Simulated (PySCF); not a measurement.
# Ge, Ge⁺: excitation energies in aug-cc-pVDZ-DK, part 2 of 2

Aim: the excitation energy of germanium from differences of total energies, at each level of theory, and how far each lands from the tabulated value where there is one.

PySCF 2.14.0; aug-cc-pVDZ-DK, scalar relativity by spin-free X2C-1e. The scripts are equivalent inputs of a driver's runs.

### Step 4. Ge⁺ [Ar] 3d10 4s2 4d1: the ladder of methods

Level: UHF.

input.py

```python
from pyscf import gto, scf, dft, mp, cc
import basis_set_exchange as bse
mol = gto.M(atom="Ge 0 0 0", charge=1, spin=1, symmetry="D2h",
            basis=gto.basis.parse(bse.get_basis("aug-cc-pVDZ-DK", elements=["Ge"], fmt="nwchem")),
            nucmod="G")
mf = scf.UHF(mol).sfx2c1e()
mf.irrep_nelec = {'Ag': (6, 6), 'B1g': (2, 1), 'B2g': (1, 1), 'B3g': (1, 1), 'B1u': (2, 2), 'B2u': (2, 2), 'B3u': (2, 2)}
mf.kernel()
```

Output:

```text
damping factor = 0
level_shift factor = 0
DIIS = <class 'pyscf.scf.diis.CDIIS'>
diis_start_cycle = 1
diis_space = 10
diis_damp = 0
SCF conv_tol = 1e-09
SCF conv_tol_grad = None
number electrons alpha = 16  beta = 15
cycle= 1 E= -2096.34721624945  delta_E= -0.000178  |g|= 0.00342  |ddm|= 0.0222
cycle= 2 E= -2096.34722983221  delta_E= -1.36e-05  |g|= 0.00104  |ddm|= 0.00589
cycle= 3 E= -2096.34723128678  delta_E= -1.45e-06  |g|= 0.000106  |ddm|= 0.00264
cycle= 4 E= -2096.34723130228  delta_E= -1.55e-08  |g|= 8.71e-06  |ddm|= 0.00037
cycle= 5 E= -2096.34723130239  delta_E= -1.15e-10  |g|= 7.76e-07  |ddm|= 5.17e-05
converged SCF energy = -2096.34723130239  <S^2> = 0.75041251  2S+1 = 2.0004125
```

It used 1.7 s of CPU time after the integrals (shared host).

Orbital energies by shell (radii are means over both spins):

```
shell  electrons  mean orbital energy (eV)  spread (eV)  rms radius (bohr)
 1s β          1                  -11192.4            0             0.0542
 1s α          1                  -11192.3            0             0.0542
 2s α          1                   -1467.4            0              0.227
 2s β          1                   -1467.4            0              0.227
 2p α          3                   -1279.5        0.002              0.203
 2p β          3                   -1279.5        0.019              0.203
 3s α          1                   -214.78            0              0.667
 3s β          1                   -214.77            0              0.667
 3p α          3                   -154.99        0.032              0.700
 3p β          3                   -154.97        0.069              0.700
 3d α          5                   -56.660        0.135              0.811
 3d β          5                   -56.624        0.085              0.811
 4s α          1                   -25.806            0               2.16
 4s β          1                   -25.581            0               2.16
 4d α          1                    -6.003            0               4.44
```

⟨S²⟩ = 0.750, ⟨L²⟩ = 6.00.

Spin-orbit constants on these orbitals (cm⁻¹; bare nucleus, screened nucleus, mean field): 4d 30.70, 21.11, 17.15. To first order in LS coupling the lowest level has J = 3/2 and lies 0.00319 eV below the centre of the term.

Level: LDA.

Changes to input.py:

```diff
@@ -5,3 +5,3 @@
             nucmod="G")
-mf = scf.UHF(mol).sfx2c1e()
+mf = dft.UKS(mol, xc="LDA,VWN").sfx2c1e()
 mf.irrep_nelec = {'Ag': (6, 6), 'B1g': (2, 1), 'B2g': (1, 1), 'B3g': (1, 1), 'B1u': (2, 2), 'B2u': (2, 2), 'B3u': (2, 2)}
```

Output:

```text
damping factor = 0
level_shift factor = 0
DIIS = <class 'pyscf.scf.diis.CDIIS'>
diis_start_cycle = 1
diis_space = 10
diis_damp = 0
SCF conv_tol = 1e-09
SCF conv_tol_grad = None
number electrons alpha = 16  beta = 15
XC functionals = LDA,VWN
    P. A. M. Dirac.,  Math. Proc. Cambridge Philos. Soc. 26, 376 (1930)
    F. Bloch.,  Z. Phys. 57, 545 (1929)
    S. H. Vosko, L. Wilk, and M. Nusair.,  Can. J. Phys. 58, 1200 (1980)
cycle= 1 E= -2094.70927513166  delta_E= -0.0112  |g|= 0.0752  |ddm|= 0.674
cycle= 2 E= -2094.71046339094  delta_E= -0.00119  |g|= 0.0384  |ddm|= 0.163
cycle= 3 E= -2094.71093251377  delta_E= -0.000469  |g|= 0.000681  |ddm|= 0.0921
cycle= 4 E= -2094.7109327866  delta_E= -2.73e-07  |g|= 8.71e-06  |ddm|= 0.00513
cycle= 5 E= -2094.71093278665  delta_E= -5.05e-11  |g|= 2.51e-07  |ddm|= 5.62e-05
converged SCF energy = -2094.71093278665  <S^2> = 0.75020507  2S+1 = 2.0002051
```

CPU time 0.31 s on a shared host, the integrals not counted.

Level: PBE.

Changes to input.py:

```diff
@@ -5,3 +5,3 @@
             nucmod="G")
-mf = dft.UKS(mol, xc="LDA,VWN").sfx2c1e()
+mf = dft.UKS(mol, xc="PBE").sfx2c1e()
 mf.irrep_nelec = {'Ag': (6, 6), 'B1g': (2, 1), 'B2g': (1, 1), 'B3g': (1, 1), 'B1u': (2, 2), 'B2u': (2, 2), 'B3u': (2, 2)}
```

Output:

```text
damping factor = 0
level_shift factor = 0
DIIS = <class 'pyscf.scf.diis.CDIIS'>
diis_start_cycle = 1
diis_space = 10
diis_damp = 0
SCF conv_tol = 1e-09
SCF conv_tol_grad = None
number electrons alpha = 16  beta = 15
XC functionals = PBE
    J. P. Perdew, K. Burke, and M. Ernzerhof.,  Phys. Rev. Lett. 77, 3865 (1996)
    J. P. Perdew, K. Burke, and M. Ernzerhof.,  Phys. Rev. Lett. 78, 1396 (1997)
    J. P. Perdew, K. Burke, and M. Ernzerhof.,  Phys. Rev. Lett. 77, 3865 (1996)
    J. P. Perdew, K. Burke, and M. Ernzerhof.,  Phys. Rev. Lett. 78, 1396 (1997)
cycle= 1 E= -2097.73010458017  delta_E= -0.00887  |g|= 0.0674  |ddm|= 0.541
cycle= 2 E= -2097.73107988678  delta_E= -0.000975  |g|= 0.0344  |ddm|= 0.159
cycle= 3 E= -2097.73145978222  delta_E= -0.00038  |g|= 0.000509  |ddm|= 0.0871
cycle= 4 E= -2097.7314599404  delta_E= -1.58e-07  |g|= 3.09e-05  |ddm|= 0.00336
cycle= 5 E= -2097.73145994142  delta_E= -1.02e-09  |g|= 4.46e-07  |ddm|= 0.000316
cycle= 6 E= -2097.73145994142  delta_E= 2.73e-12  |g|= 8.07e-09  |ddm|= 2.31e-06
converged SCF energy = -2097.73145994142  <S^2> = 0.75030194  2S+1 = 2.0003019
```

CPU time 0.69 s on a shared host, the integrals not counted.

Level: PBE0.

Changes to input.py:

```diff
@@ -5,3 +5,3 @@
             nucmod="G")
-mf = dft.UKS(mol, xc="PBE").sfx2c1e()
+mf = dft.UKS(mol, xc="PBE0").sfx2c1e()
 mf.irrep_nelec = {'Ag': (6, 6), 'B1g': (2, 1), 'B2g': (1, 1), 'B3g': (1, 1), 'B1u': (2, 2), 'B2u': (2, 2), 'B3u': (2, 2)}
```

Output:

```text
damping factor = 0
level_shift factor = 0
DIIS = <class 'pyscf.scf.diis.CDIIS'>
diis_start_cycle = 1
diis_space = 10
diis_damp = 0
SCF conv_tol = 1e-09
SCF conv_tol_grad = None
number electrons alpha = 16  beta = 15
XC functionals = PBE0
    C. Adamo and V. Barone.,  J. Chem. Phys. 110, 6158 (1999)
    M. Ernzerhof and G. E. Scuseria.,  J. Chem. Phys. 110, 5029 (1999)
cycle= 1 E= -2097.74983701423  delta_E= -0.00517  |g|= 0.0342  |ddm|= 0.399
cycle= 2 E= -2097.75013227638  delta_E= -0.000295  |g|= 0.0133  |ddm|= 0.107
cycle= 3 E= -2097.75018745698  delta_E= -5.52e-05  |g|= 0.000276  |ddm|= 0.035
cycle= 4 E= -2097.75018757403  delta_E= -1.17e-07  |g|= 3.06e-05  |ddm|= 0.00159
cycle= 5 E= -2097.75018757539  delta_E= -1.37e-09  |g|= 3.58e-07  |ddm|= 0.000286
cycle= 6 E= -2097.75018757539  delta_E= 4.55e-13  |g|= 3.83e-08  |ddm|= 3.21e-06
converged SCF energy = -2097.75018757539  <S^2> = 0.75026775  2S+1 = 2.0002677
```

CPU time 0.71 s on a shared host, the integrals not counted.

Level: r2SCAN.

Changes to input.py:

```diff
@@ -5,3 +5,3 @@
             nucmod="G")
-mf = dft.UKS(mol, xc="PBE0").sfx2c1e()
+mf = dft.UKS(mol, xc="R2SCAN").sfx2c1e()
 mf.irrep_nelec = {'Ag': (6, 6), 'B1g': (2, 1), 'B2g': (1, 1), 'B3g': (1, 1), 'B1u': (2, 2), 'B2u': (2, 2), 'B3u': (2, 2)}
```

Output:

```text
damping factor = 0
level_shift factor = 0
DIIS = <class 'pyscf.scf.diis.CDIIS'>
diis_start_cycle = 1
diis_space = 10
diis_damp = 0
SCF conv_tol = 1e-09
SCF conv_tol_grad = None
number electrons alpha = 16  beta = 15
XC functionals = R2SCAN
    J. W. Furness, A. D. Kaplan, J. Ning, J. P. Perdew, and J. Sun.,  J. Phys. Chem. Lett. 11, 8208-8215 (2020)
    J. W. Furness, A. D. Kaplan, J. Ning, J. P. Perdew, and J. Sun.,  J. Phys. Chem. Lett. 11, 9248-9248 (2020)
    J. W. Furness, A. D. Kaplan, J. Ning, J. P. Perdew, and J. Sun.,  J. Phys. Chem. Lett. 11, 8208-8215 (2020)
    J. W. Furness, A. D. Kaplan, J. Ning, J. P. Perdew, and J. Sun.,  J. Phys. Chem. Lett. 11, 9248-9248 (2020)
cycle= 1 E= -2097.97592888  delta_E= -0.00757  |g|= 0.0526  |ddm|= 0.405
cycle= 2 E= -2097.9765880618  delta_E= -0.000659  |g|= 0.025  |ddm|= 0.16
cycle= 3 E= -2097.97678658292  delta_E= -0.000199  |g|= 0.000427  |ddm|= 0.0581
cycle= 4 E= -2097.97678683555  delta_E= -2.53e-07  |g|= 4.97e-05  |ddm|= 0.00449
cycle= 5 E= -2097.9767868373  delta_E= -1.75e-09  |g|= 2.09e-06  |ddm|= 0.000305
cycle= 6 E= -2097.9767868373  delta_E= -5e-12  |g|= 2.03e-07  |ddm|= 2.1e-05
converged SCF energy = -2097.9767868373  <S^2> = 0.75061734  2S+1 = 2.0006172
```

It used 1.3 s of CPU time after the integrals (shared host).

Level: BHandHLYP.

Changes to input.py:

```diff
@@ -5,3 +5,3 @@
             nucmod="G")
-mf = dft.UKS(mol, xc="R2SCAN").sfx2c1e()
+mf = dft.UKS(mol, xc="BHANDHLYP").sfx2c1e()
 mf.irrep_nelec = {'Ag': (6, 6), 'B1g': (2, 1), 'B2g': (1, 1), 'B3g': (1, 1), 'B1u': (2, 2), 'B2u': (2, 2), 'B3u': (2, 2)}
```

Output:

```text
damping factor = 0
level_shift factor = 0
DIIS = <class 'pyscf.scf.diis.CDIIS'>
diis_start_cycle = 1
diis_space = 10
diis_damp = 0
SCF conv_tol = 1e-09
SCF conv_tol_grad = None
number electrons alpha = 16  beta = 15
XC functionals = BHANDHLYP
    A. D. Becke.,  J. Chem. Phys. 98, 1372 (1993)
    Defined through Gaussian implementation.
cycle= 1 E= -2097.98099582103  delta_E= -0.00281  |g|= 0.017  |ddm|= 0.318
cycle= 2 E= -2097.98108999812  delta_E= -9.42e-05  |g|= 0.00492  |ddm|= 0.0719
cycle= 3 E= -2097.9810977866  delta_E= -7.79e-06  |g|= 0.000285  |ddm|= 0.0123
cycle= 4 E= -2097.98109793675  delta_E= -1.5e-07  |g|= 3.74e-05  |ddm|= 0.00147
cycle= 5 E= -2097.98109793951  delta_E= -2.76e-09  |g|= 1.44e-06  |ddm|= 0.000376
cycle= 6 E= -2097.98109793951  delta_E= -4.09e-12  |g|= 1.26e-07  |ddm|= 1.69e-05
converged SCF energy = -2097.98109793951  <S^2> = 0.7501201  2S+1 = 2.0001201
```

It used 0.72 s of CPU time after the integrals (shared host).

Level: M06-L.

Changes to input.py:

```diff
@@ -5,3 +5,3 @@
             nucmod="G")
-mf = dft.UKS(mol, xc="BHANDHLYP").sfx2c1e()
+mf = dft.UKS(mol, xc="M06L").sfx2c1e()
 mf.irrep_nelec = {'Ag': (6, 6), 'B1g': (2, 1), 'B2g': (1, 1), 'B3g': (1, 1), 'B1u': (2, 2), 'B2u': (2, 2), 'B3u': (2, 2)}
```

Output:

```text
damping factor = 0
level_shift factor = 0
DIIS = <class 'pyscf.scf.diis.CDIIS'>
diis_start_cycle = 1
diis_space = 10
diis_damp = 0
SCF conv_tol = 1e-09
SCF conv_tol_grad = None
number electrons alpha = 16  beta = 15
XC functionals = M06L
    Y. Zhao and D. G. Truhlar.,  J. Chem. Phys. 125, 194101 (2006)
    Y. Zhao and D. G. Truhlar.,  J. Chem. Phys. 125, 194101 (2006)
    Y. Zhao and D. G. Truhlar.,  Theor. Chem. Acc. 120, 215 (2008)
cycle= 1 E= -2097.94598642466  delta_E= -0.00646  |g|= 0.0414  |ddm|= 0.473
cycle= 2 E= -2097.94640047885  delta_E= -0.000414  |g|= 0.0196  |ddm|= 0.13
cycle= 3 E= -2097.94652236696  delta_E= -0.000122  |g|= 0.00055  |ddm|= 0.0387
cycle= 4 E= -2097.94652280404  delta_E= -4.37e-07  |g|= 7.68e-05  |ddm|= 0.00576
cycle= 5 E= -2097.94652281035  delta_E= -6.32e-09  |g|= 3.73e-06  |ddm|= 0.000642
cycle= 6 E= -2097.94652281037  delta_E= -1.55e-11  |g|= 1.09e-07  |ddm|= 5.13e-05
converged SCF energy = -2097.94652281037  <S^2> = 0.75074192  2S+1 = 2.0007418
```

CPU time 1.3 s on a shared host, the integrals not counted.

Level: r2SCANh.

Changes to input.py:

```diff
@@ -5,3 +5,3 @@
             nucmod="G")
-mf = dft.UKS(mol, xc="M06L").sfx2c1e()
+mf = dft.UKS(mol, xc="HYB_MGGA_XC_R2SCANH").sfx2c1e()
 mf.irrep_nelec = {'Ag': (6, 6), 'B1g': (2, 1), 'B2g': (1, 1), 'B3g': (1, 1), 'B1u': (2, 2), 'B2u': (2, 2), 'B3u': (2, 2)}
```

Output:

```text
damping factor = 0
level_shift factor = 0
DIIS = <class 'pyscf.scf.diis.CDIIS'>
diis_start_cycle = 1
diis_space = 10
diis_damp = 0
SCF conv_tol = 1e-09
SCF conv_tol_grad = None
number electrons alpha = 16  beta = 15
XC functionals = HYB_MGGA_XC_R2SCANH
    M. Bursch, H. Neugebauer, S. Ehlert, and S. Grimme.,  J. Chem. Phys. 156, 134105 (2022)
cycle= 1 E= -2097.96180397973  delta_E= -0.0063  |g|= 0.0417  |ddm|= 0.367
cycle= 2 E= -2097.96224461773  delta_E= -0.000441  |g|= 0.0179  |ddm|= 0.136
cycle= 3 E= -2097.96234583952  delta_E= -0.000101  |g|= 0.000429  |ddm|= 0.0424
cycle= 4 E= -2097.96234611803  delta_E= -2.79e-07  |g|= 3.41e-05  |ddm|= 0.00453
cycle= 5 E= -2097.96234611903  delta_E= -1e-09  |g|= 2.05e-06  |ddm|= 0.00019
cycle= 6 E= -2097.96234611904  delta_E= -6.37e-12  |g|= 2.17e-07  |ddm|= 2.17e-05
converged SCF energy = -2097.96234611904  <S^2> = 0.75052355  2S+1 = 2.0005235
```

It used 1.3 s of CPU time after the integrals (shared host).

Level: TPSSh.

Changes to input.py:

```diff
@@ -5,3 +5,3 @@
             nucmod="G")
-mf = dft.UKS(mol, xc="HYB_MGGA_XC_R2SCANH").sfx2c1e()
+mf = dft.UKS(mol, xc="TPSSH").sfx2c1e()
 mf.irrep_nelec = {'Ag': (6, 6), 'B1g': (2, 1), 'B2g': (1, 1), 'B3g': (1, 1), 'B1u': (2, 2), 'B2u': (2, 2), 'B3u': (2, 2)}
```

Output:

```text
damping factor = 0
level_shift factor = 0
DIIS = <class 'pyscf.scf.diis.CDIIS'>
diis_start_cycle = 1
diis_space = 10
diis_damp = 0
SCF conv_tol = 1e-09
SCF conv_tol_grad = None
number electrons alpha = 16  beta = 15
XC functionals = TPSSH
    V. N. Staroverov, G. E. Scuseria, J. Tao, and J. P. Perdew.,  J. Chem. Phys. 119, 12129 (2003)
cycle= 1 E= -2097.96611853433  delta_E= -0.00756  |g|= 0.0528  |ddm|= 0.471
cycle= 2 E= -2097.96676541916  delta_E= -0.000647  |g|= 0.0241  |ddm|= 0.153
cycle= 3 E= -2097.96695198893  delta_E= -0.000187  |g|= 0.000338  |ddm|= 0.0648
cycle= 4 E= -2097.96695210258  delta_E= -1.14e-07  |g|= 4.63e-05  |ddm|= 0.00104
cycle= 5 E= -2097.96695210504  delta_E= -2.46e-09  |g|= 4.88e-07  |ddm|= 0.000455
cycle= 6 E= -2097.96695210504  delta_E= 9.09e-13  |g|= 4.23e-08  |ddm|= 5.34e-06
converged SCF energy = -2097.96695210504  <S^2> = 0.75029117  2S+1 = 2.0002912
```

CPU time 1.5 s on a shared host, the integrals not counted.

### Step 5. Ge⁺ [Ar] 3d10 4s2 4d1, continued

Level: MP2 (valence).

Edit input.py of step 4 so:

```diff
@@ -5,4 +5,5 @@
             nucmod="G")
-mf = dft.UKS(mol, xc="TPSSH").sfx2c1e()
+mf = scf.UHF(mol).sfx2c1e()
 mf.irrep_nelec = {'Ag': (6, 6), 'B1g': (2, 1), 'B2g': (1, 1), 'B3g': (1, 1), 'B1u': (2, 2), 'B2u': (2, 2), 'B3u': (2, 2)}
 mf.kernel()
+mp.UMP2(mf, frozen=14).kernel()
```

The driver printed no log here.

CPU time 0.02 s on a shared host, the integrals not counted.

With 3 electrons correlated, the MP2 correlation energy is -0.03356 hartree (-0.00148 same spin, -0.03208 opposite spin); the SCS form gives -0.03899. Largest pairs of shells: 4s-4s -0.0255, 4s-4d -0.0081, 4d-4d 0.0000.

Radial density 4πr²ρ of Ge⁺ at UHF:

```
r (bohr)  density  spin density
0.000627    0.192         0.000
 0.00105    0.496         0.000
 0.00177     1.20         0.000
 0.00298     2.84         0.000
 0.00502     6.49         0.000
 0.00844     13.7         0.000
  0.0142     25.2         0.000
  0.0239     36.9         0.000
  0.0402     38.1         0.000
  0.0676     31.5         0.000
   0.114     41.2         0.000
   0.191     40.5         0.003
   0.322     22.6         0.009
   0.541     29.0         0.010
   0.910     12.7         0.001
    1.53     2.57         0.008
    2.57    0.852         0.174
    4.33    0.310         0.281
    7.28   0.0277         0.028
```

### Step 6. How the shells move

Highest occupied Hartree-Fock shell of each state: Ge [Ar] 3d10 4s1 4p3 4p α at -9.305 eV; Ge⁺ [Ar] 3d10 4s2 4d1 4d α at -6.003 eV.

### Step 7. Differences of total energies

Excitation energy: Ge [Ar] 3d10 4s2 4p2 (3P) → Ge [Ar] 3d10 4s1 4p3 (5S).

```
           method  value (eV)  error (eV)
              UHF       3.538      -1.540
              LDA       5.915      +0.836
              PBE       5.681      +0.603
             PBE0       5.304      +0.226
           r2SCAN       5.027      -0.052
        BHandHLYP       5.552      +0.474
          r2SCANh       4.967      -0.111
            TPSSh       5.354      +0.276
    MP2 (valence)       4.251      -0.827
SCS-MP2 (valence)       4.568      -0.510
```

Reference: 5.078 eV (measured; NIST levels, between the centres of gravity of the two terms). Errors of the correlated levels include the incompleteness of this basis.

Excitation energy: Ge⁺ [Ar] 3d10 4s2 4p1 (2P) → Ge⁺ [Ar] 3d10 4s2 4d1 (2D).

```
           method  value (eV)  error (eV)
              UHF       9.251      -0.638
              LDA       8.860      -1.029
              PBE       8.664      -1.225
             PBE0       8.892      -0.997
           r2SCAN       9.090      -0.800
        BHandHLYP       9.079      -0.811
            M06-L       8.705      -1.185
          r2SCANh       9.134      -0.756
            TPSSh       8.889      -1.001
    MP2 (valence)       9.186      -0.703
SCS-MP2 (valence)       9.159      -0.731
```

Reference: 9.889 eV (measured; NIST levels, between the centres of gravity of the two terms). Errors of the correlated levels include the incompleteness of this basis.

The differences also use runs on Ge [Ar] 3d10 4s2 4p2 (3P), Ge⁺ [Ar] 3d10 4s2 4p1 (2P), which are not shown here.

### Step 8. Summary of results

This closing draws on all 2 parts.

| quantity | value |
| --- | --- |
| excitation energy, Ge → [Ar] 3d10 4s1 4p3 | UHF 3.538, MP2 (valence) 4.251 eV; reference 5.078 |
| excitation energy, Ge⁺ → [Ar] 3d10 4s2 4d1 | UHF 9.251, MP2 (valence) 9.186 eV; reference 9.889 |

Accuracy by level (over 2 differences):

```
           method  mean absolute miss against the measured values (with the measured fine structure taken into account where it is known) (eV)
              UHF                                                                                                                        1.089
              LDA                                                                                                                        0.933
              PBE                                                                                                                        0.914
             PBE0                                                                                                                        0.612
           r2SCAN                                                                                                                        0.426
        BHandHLYP                                                                                                                        0.643
          r2SCANh                                                                                                                        0.433
            TPSSh                                                                                                                        0.638
    MP2 (valence)                                                                                                                        0.765
SCS-MP2 (valence)                                                                                                                        0.620
```

In words: Against experiment r2SCAN comes closest (mean absolute error over 2 measured values 0.43 eV), level with r2SCANh and UHF is farthest (1.09 eV). PBE is off by +0.60, -1.23 eV. All values hold for this basis alone; no basis-set limit was taken.
